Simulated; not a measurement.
**KCo2As2 (I4/mmm): equation of state**

One table from this session's results is given with a row withheld; the runs are named, their logs left out.

Program: an electronic-structure code. Level of theory: DFT PBE, scalar-relativistic, plane waves, PAW. These are calculated values, not measurements.

## The starting structure

It takes space group I4/mmm (No. 139, tetragonal). Conventional cell: a = 3.784 Å, b = 3.784 Å, c = 13.753 Å, α = 90.00°, β = 90.00°, γ = 90.00°. Around K (site symmetry 4/mmm) lie 8 As at 3.41 Å and 4 K at 3.78 Å. Around Co (site symmetry -4m2) lie 4 As at 2.31 Å. As (site symmetry 4mm) has 4 Co at 2.31 Å as nearest neighbours.

Coordinates:

```
K Co As
1.0
    -1.89206    1.89206    6.87646
     1.89206   -1.89206    6.87646
     1.89206    1.89206   -6.87646
K Co As
1 2 2
Cartesian
  0.0000 0.0000 0.0000
  0.0000 1.8921 3.4382
  1.8921 0.0000 3.4382
  0.0000 0.0000 4.7655
  0.0000 0.0000 8.9874
```

An earlier run at PBE left this cell at 19.693 Å³/atom and 0.02 GPa (14×14×14 mesh).

Volume factors to run: 0.980, 1.020, 0.960, 1.040.

The first run:

Contents of input.yaml:

```yaml
crystal:
  lattice:
    - [-1.8793563349, 1.8793563349, 6.8303095569]
    - [1.8793563349, -1.8793563349, 6.8303095569]
    - [1.8793563349, 1.8793563349, -6.8303095569]
  atoms:
    - { symbol: K, position: [0.0, 0.0, 0.0] }
    - { symbol: Co, position: [0.75, 0.25, 0.5] }
    - { symbol: Co, position: [0.25, 0.75, 0.5] }
    - { symbol: As, position: [0.3465112917, 0.3465112917, 0.0] }
    - { symbol: As, position: [0.6534887083, 0.6534887083, 0.0] }
basis:
  ecutwfc: 420
  ecutrho_ratio: 4
kpoints:
  mp_grid: { grid: [14, 14, 14] }
hamiltonian:
  xc: pbe
scf:
  occupations: { method: gaussian, width: 0.05 }
output:
  forces: true
  stress: true
  eigenvalues: true
relax:
  f_tol: 0.01
  max_steps: 40
  cell: { stress_tol: 0.1, fix: [volume] }
```

On the command line:

```bash
$ dft run input.yaml --threads 4 --pin off --max-ram 10240MiB --backend cpu --events-out ev --progress --plain --runs-dir out
```

Among the steps run: Volume × 0.980; Volume × 1.020; Volume × 0.960; Volume × 1.040.

One of the session's tables, all rows but one given; the rest of the session is left out.

It belongs to the step «Energy and pressure against volume». 

```
volume (Å³/atom)  energy (meV/atom)  pressure (GPa)
          18.906               4.68            1.99
          19.300                  ?               ?
          19.693               0.00            0.02
          20.087               0.99           -0.80
          20.481               3.85           -1.52
```

Estimate the missing values for volume (Å³/atom) = 19.300.

Worked estimate for «energy (meV/atom)». A straight line through the neighbours (18.906, 4.68) and (19.693, 0.00) gives 4.68 + (0.00 − 4.68) × (19.300 − 18.906) / (19.693 − 18.906) = 2.34; a parabola fitted to 3 rows on both sides gives 1.23.

As computed: energy (meV/atom): 1.14; pressure (GPa): 0.95. In «energy (meV/atom)» the line misses by +1.20 and the parabola by +0.09.

Wall-clock times with 5 atoms in the input, where recorded: PBE fixed-volume relaxation (4 runs), 68 to 77 s each; PBE single point, 99 s. They ran on 4 threads of Arm Neoverse V1. The times give a sense of scale, and aren't a controlled comparison. The hosts were shared, and the program was a development build.
